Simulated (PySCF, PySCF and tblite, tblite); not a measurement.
# C₇H₁₀F₂O: conformers and averaged spectra

Which conformers does C₇H₁₀F₂O (`FC(F)OC1CC2(CC2)C1`) populate, and what do their averaged NMR parameters look like?

Computed with tblite 0.8.0 (tight binding) and PySCF 2.14.0 (DFT, with response routines of our own); each step states its level. Atoms count from 0 throughout.

## 1. The starting structure

20 atoms, charge 0, multiplicity 1; geometry from: MMFF94s geometry.

Bonds of the start (Å): C1–F2 1.37, C1–H10 1.09, C1–O3 1.41, C4–C5 1.55, C4–C9 1.55, C4–H11 1.09, C5–C6 1.47, C5–H12 1.10, C5–H13 1.10, C6–C7 1.50, C6–C8 1.49, C6–C9 1.48, C7–C8 1.51, C7–H14 1.09, C7–H15 1.09, C8–H16 1.09, C8–H17 1.09, C9–H18 1.09, C9–H19 1.09, F0–C1 1.34, O3–C4 1.45.

## 2. GFN2-xTB relaxation, conformer 1

The job: settings as JSON, then the geometry in Å.

```
{"job": {"xc": "GFN2-xTB", "basis": "xTB", "kind": "relax"}, "charge": 0, "multiplicity": 1}
F      2.710300     1.644400    -0.636000
C      3.152100     0.435900    -0.265500
F      3.433400     0.483500     1.072600
O      2.136800    -0.517800    -0.480400
C      0.896600    -0.276300     0.232000
C     -0.049700     0.788600    -0.389600
C     -1.136700    -0.151800    -0.065000
C     -2.272700     0.105500     0.875400
C     -2.524700    -0.135100    -0.595900
C     -0.223200    -1.316600    -0.019300
H      4.058400     0.173800    -0.815000
H      1.070400    -0.125900     1.300900
H     -0.055000     1.751400     0.145200
H      0.104000     0.964700    -1.461300
H     -2.422500     1.114000     1.255500
H     -2.570700    -0.681600     1.574500
H     -2.834200     0.719800    -1.195500
H     -2.985100    -1.077000    -0.890200
H     -0.364200    -2.031000     0.793600
H     -0.128500    -1.857800    -0.964800
```

Launch:

```
> OMP_NUM_THREADS=1 python ens_run.py task.json out
```

This one command runs the whole study; its stages follow in the order run.

Output:

```text
step      E/eV     max force
  0    -914.03717    2.706
  1    -914.22716    0.793
  2    -914.26637    0.513
  3    -914.28670    0.396
  4    -914.29964    0.220
  5    -914.30554    0.214
  6    -914.31286    0.211
  7    -914.31620    0.166
  8    -914.31912    0.133
  9    -914.32106    0.115
 10    -914.32256    0.088
 11    -914.32358    0.074
 12    -914.32450    0.073
 13    -914.32544    0.083
 14    -914.32643    0.082
 15    -914.32735    0.079
 16    -914.32812    0.069
 17    -914.32878    0.054
 18    -914.32943    0.060
 19    -914.33022    0.069
 20    -914.33128    0.091
 21    -914.33268    0.096
 22    -914.33438    0.107
 23    -914.33621    0.102
 24    -914.33790    0.089
 25    -914.33930    0.109
 26    -914.34051    0.094
 27    -914.34179    0.096
 28    -914.34330    0.098
 29    -914.34496    0.089
 30    -914.34643    0.091
 31    -914.34755    0.072
 32    -914.34844    0.073
 33    -914.34928    0.078
 34    -914.35015    0.077
 35    -914.35111    0.066
 36    -914.35222    0.072
 37    -914.35344    0.078
 38    -914.35453    0.076
 39    -914.35532    0.063
 40    -914.35592    0.049
 41    -914.35645    0.056
 42    -914.35696    0.060
 43    -914.35749    0.058
 44    -914.35804    0.047
 45    -914.35857    0.053
 46    -914.35902    0.049
 47    -914.35939    0.042
 48    -914.35977    0.044
 49    -914.36022    0.067
 50    -914.36077    0.066
 51    -914.36133    0.052
 52    -914.36185    0.054
 53    -914.36238    0.054
 54    -914.36294    0.056
 55    -914.36347    0.049
 56    -914.36410    0.048
 57    -914.36464    0.057
 58    -914.36511    0.058
 59    -914.36555    0.065
 60    -914.36597    0.049
 61    -914.36638    0.053
 62    -914.36673    0.043
 63    -914.36708    0.034
 64    -914.36708    0.034
 65    -914.36717    0.032
 66    -914.36734    0.020
 67    -914.36738    0.017
 68    -914.36745    0.016
 69    -914.36747    0.016
 70    -914.36752    0.014
 71    -914.36756    0.016
 72    -914.36761    0.022
 73    -914.36765    0.022
 74    -914.36770    0.015
 75    -914.36775    0.017
 76    -914.36779    0.016
 77    -914.36782    0.016
 78    -914.36784    0.015
 79    -914.36786    0.014
 80    -914.36787    0.011
 81    -914.36789    0.012
 82    -914.36792    0.013
 83    -914.36794    0.013
 84    -914.36796    0.010
 85    -914.36798    0.012
 86    -914.36800    0.011
 87    -914.36802    0.010
 88    -914.36804    0.010
 89    -914.36805    0.009
 90    -914.36807    0.011
 91    -914.36809    0.010
 92    -914.36810    0.011
 93    -914.36811    0.010
 94    -914.36813    0.011
 95    -914.36815    0.011
 96    -914.36818    0.013
 97    -914.36820    0.011
 98    -914.36821    0.009
 99    -914.36822    0.009
100    -914.36823    0.008
101    -914.36824    0.007
102    -914.36824    0.006
103    -914.36825    0.006
104    -914.36825    0.006
105    -914.36826    0.006
106    -914.36826    0.005
107    -914.36827    0.005
108    -914.36827    0.005
109    -914.36828    0.007
110    -914.36829    0.008
111    -914.36831    0.009
112    -914.36833    0.011
113    -914.36834    0.010
114    -914.36836    0.009
115    -914.36837    0.008
116    -914.36839    0.009
117    -914.36840    0.010
118    -914.36842    0.011
119    -914.36843    0.010
120    -914.36844    0.010
121    -914.36846    0.007
122    -914.36846    0.007
123    -914.36847    0.008
124    -914.36848    0.007
125    -914.36849    0.005
126    -914.36849    0.008
127    -914.36850    0.008
128    -914.36851    0.005
129    -914.36851    0.004
130    -914.36852    0.004
131    -914.36852    0.005
132    -914.36853    0.004
133    -914.36853    0.004
```

The energy fell by 0.331 eV, and the atoms moved 0.32 Å (root mean square).

## 3. Shieldings, conformer 1: CAM-B3LYP/6-31G*

The job: settings as JSON, then the geometry in Å.

```
{"job": {"xc": "CAM-B3LYP", "basis": "6-31G*", "kind": "nmr", "pop": true}, "charge": 0, "multiplicity": 1}
F      2.805606     1.644553    -0.628350
C      3.081326     0.319913    -0.476526
F      3.668034     0.242735     0.750994
O      2.010086    -0.456909    -0.588065
C      0.938969    -0.188761     0.330442
C     -0.058916     0.904094    -0.097112
C     -1.173136    -0.125221     0.018197
C     -2.476271     0.054382     0.721783
C     -2.443869    -0.184175    -0.762240
C     -0.169096    -1.246374     0.245636
H      3.829366     0.034477    -1.231869
H      1.350029    -0.048698     1.333146
H     -0.122040     1.764660     0.565838
H      0.113334     1.246642    -1.116254
H     -2.734693     1.041373     1.074599
H     -2.827802    -0.743153     1.358782
H     -2.679048     0.640967    -1.417264
H     -2.771471    -1.143975    -1.132022
H     -0.309739    -1.850701     1.139099
H     -0.035816    -1.895151    -0.617589
```

Output:

```text
coarse grid: 17064 points
cycle   1  E = -547.2584147297  dE =  2.038e+00  |g| = 9.579e-01  |ddm| = 4.134e+00
cycle   2  E = -547.2272872326  dE =  3.113e-02  |g| = 1.114e+00  |ddm| = 1.216e+00
cycle   3  E = -547.4293325720  dE = -2.020e-01  |g| = 4.594e-02  |ddm| = 6.389e-01
cycle   4  E = -547.4297015462  dE = -3.690e-04  |g| = 2.692e-02  |ddm| = 6.430e-02
cycle   5  E = -547.4298659290  dE = -1.644e-04  |g| = 4.803e-03  |ddm| = 2.631e-02
cycle   6  E = -547.4298701316  dE = -4.203e-06  |g| = 2.072e-03  |ddm| = 5.310e-03
final grid: 166592 points
cycle   7  E = -547.3748830838  dE = -2.895e-05  |g| = 6.613e-03  |ddm| = 2.038e-02
cycle   8  E = -547.3748813557  dE =  1.728e-06  |g| = 7.744e-03  |ddm| = 1.136e-02
cycle   9  E = -547.3748916129  dE = -1.026e-05  |g| = 5.433e-04  |ddm| = 5.325e-03
cycle  10  E = -547.3748916709  dE = -5.801e-08  |g| = 2.021e-04  |ddm| = 5.887e-04
cycle  11  E = -547.3748916793  dE = -8.481e-09  |g| = 6.158e-05  |ddm| = 2.296e-04
cycle  12  E = -547.3748916801  dE = -7.246e-10  |g| = 1.124e-05  |ddm| = 5.395e-05
converged SCF energy = -547.3748916801

GIAO shielding tensors (ppm)
atom      isotropic    diamagn.    paramagn.     s11        s22        s33       span
  0 F      290.111     475.283    -185.172    199.904    308.341    362.088    162.185
  1 C       79.499     228.992    -149.493     59.859     88.156     90.481     30.622
  2 F      299.058     471.783    -172.725    193.378    327.449    376.347    182.970
  3 O      221.889     396.954    -175.065    184.775    228.808    252.085     67.310
  4 C      133.755     246.844    -113.089    102.538    126.913    171.813     69.275
  5 C      156.049     251.116     -95.067    136.532    149.438    182.176     45.644
  6 C      181.940     240.130     -58.190    148.735    171.456    225.629     76.894
  7 C      179.944     256.775     -76.832    148.984    183.667    207.180     58.196
  8 C      181.827     256.167     -74.339    151.481    185.217    208.785     57.303
  9 C      159.693     251.654     -91.961    140.493    155.241    183.343     42.850
 10 H       26.055      23.859       2.196     22.847     23.647     31.671      8.823
 11 H       27.420      32.049      -4.630     22.197     29.362     30.701      8.504
 12 H       30.053      32.428      -2.375     25.644     29.976     34.540      8.896
 13 H       29.817      32.749      -2.932     25.470     30.003     33.980      8.510
 14 H       31.905      31.800       0.105     26.984     28.646     40.085     13.100
 15 H       31.909      31.433       0.476     27.015     28.549     40.163     13.149
 16 H       31.927      31.614       0.313     27.046     28.592     40.144     13.097
 17 H       31.916      31.238       0.678     27.038     28.502     40.209     13.170
 18 H       30.145      31.524      -1.379     26.076     28.808     35.551      9.475
 19 H       29.937      31.838      -1.901     26.398     29.195     34.220      7.822
```

Wall time 98 s (1 thread of Intel Xeon at 2.50GHz, shared host); peak memory 0.87 GiB.

This run: HOMO -8.98 eV, LUMO 3.48 eV; dipole 1.34 D.

## 4. The ensemble: properties at CAM-B3LYP/6-31G*

The job: settings as JSON, then the geometry in Å.

```
{"job": {"study": "conf", "smiles": "FC(F)OC1CC2(CC2)C1", "search": {"seed": 7499, "n_embed": 90, "ff_keep": 18, "window": 3.0, "nmax": 10, "temps": [250, 273.15, 298.15, 323.15, 373.15], "t_ref": 298.15, "order": 0.0005}, "level": {"nmr": {"xc": "CAM-B3LYP", "basis": "6-31G*"}}, "kind": "conf"}, "charge": 0, "multiplicity": 1}
F      2.805606     1.644553    -0.628350
C      3.081326     0.319913    -0.476526
F      3.668034     0.242735     0.750994
O      2.010086    -0.456909    -0.588065
C      0.938969    -0.188761     0.330442
C     -0.058916     0.904094    -0.097112
C     -1.173136    -0.125221     0.018197
C     -2.476271     0.054382     0.721783
C     -2.443869    -0.184175    -0.762240
C     -0.169096    -1.246374     0.245636
H      3.829366     0.034477    -1.231869
H      1.350029    -0.048698     1.333146
H     -0.122040     1.764660     0.565838
H      0.113334     1.246642    -1.116254
H     -2.734693     1.041373     1.074599
H     -2.827802    -0.743153     1.358782
H     -2.679048     0.640967    -1.417264
H     -2.771471    -1.143975    -1.132022
H     -0.309739    -1.850701     1.139099
H     -0.035816    -1.895151    -0.617589
```

Output:

```text
conformer  sym    E(xTB)   E(DFT)   G(298.15 K)  weight  dipole/D
    1     C1      0.000    0.000    0.000   1.0000    1.336

mean shielding (ppm) by class
class atoms           250 K   273.15 K   298.15 K   323.15 K   373.15 K
  0 F  0,2          294.585    294.585    294.585    294.585    294.585
  1 C  1             79.499     79.499     79.499     79.499     79.499
  2 O  3            221.889    221.889    221.889    221.889    221.889
  3 C  4            133.755    133.755    133.755    133.755    133.755
  4 C  5,9          157.871    157.871    157.871    157.871    157.871
  5 C  6             181.94     181.94     181.94     181.94     181.94
  6 C  7            179.944    179.944    179.944    179.944    179.944
  7 C  8            181.827    181.827    181.827    181.827    181.827
  8 H  10            26.055     26.055     26.055     26.055     26.055
  9 H  11             27.42      27.42      27.42      27.42      27.42
 10 H  12,18         30.099     30.099     30.099     30.099     30.099
 11 H  13,19         29.877     29.877     29.877     29.877     29.877
 12 H  14,15         31.907     31.907     31.907     31.907     31.907
 13 H  16,17         31.922     31.922     31.922     31.922     31.922
```

The search (ETKDG and KDG, MMFF94s, GFN2-xTB) embedded 90 structures, kept 9 distinct ones after the force field and 4 after xTB; 1 was carried on (window 3.0 kcal/mol at the search's own energies). Energies: CAM-B3LYP/6-31G* with D3(BJ).

Conformer by conformer (298 K):

```tsv
no.	group	mirror pair	ΔE xTB	ΔE DFT	ΔG	weight (%)	μ (D)	F0–C1–O3–C4 (°)	C1–O3–C4–C5 (°)	A, B, C (GHz)
1	C1	yes	0.00	0.00	0.00	100.0	1.34	-58	86	3.62, 0.66, 0.62
```

Energies in kcal/mol. ΔG holds xTB vibrations and rotation, symmetry numbers and mirror pairs.

Shifts against references run at the same level (19F CFCl3 206.2, 17O H2O 327.3, 13C TMS 195.1, 1H TMS 32.47 ppm of shielding), by class of atoms, at 298 K:

```tsv
atoms	environment	average
C1	sp3 CH bonded to 2 F and O	115.6
C4	sp3 CH bonded to O	61.3
C5, C9	sp3 CH2 in a ring	37.2
C7	three-membered-ring carbon	15.1
C8	three-membered-ring carbon	13.2
C6	three-membered-ring carbon	13.1
H10	hydrogen on an sp3 CH bonded to 2 F and O	6.41
H11	hydrogen on an sp3 CH bonded to O	5.05
H13, H19	hydrogen on an sp3 CH2 in a ring	2.59
H12, H18	hydrogen on an sp3 CH2 in a ring	2.37
H14, H15	hydrogen on a three-membered-ring carbon	0.56
H16, H17	hydrogen on a three-membered-ring carbon	0.54
F0, F2	fluorine of a CF2 group	-88.4
O3	ether oxygen	105.4
```

Effective distances for nuclear Overhauser effects, ⟨r⁻⁶⟩^(−1/6) over all pairs of two classes (Å): H12···H13 1.99; H11···H12 2.46; H14···H16 2.72; H12···H14 3.02; H11···H13 3.03; H13···H16 3.13; H10···H11 3.57; H12···H16 3.70.

## 5. Results

| quantity | value |
| --- | --- |
| conformers | 1; the first in weight is no. 1 (C1), 100 % at 298 K |
| root-mean-square dipole | 1.34 D |
| averaged 13C shifts (CAM-B3LYP/6-31G*) | 115.6, 61.3, 37.2, 15.1, 13.2, 13.1 ppm |
| averaged 1H shifts (CAM-B3LYP/6-31G*) | 6.41, 5.05, 2.59, 2.37, 0.56, 0.54 ppm |
| averaged 19F shifts (CAM-B3LYP/6-31G*) | -88.4 ppm |

**Reading.** The search found one conformer in the window, so the averages are its own values.
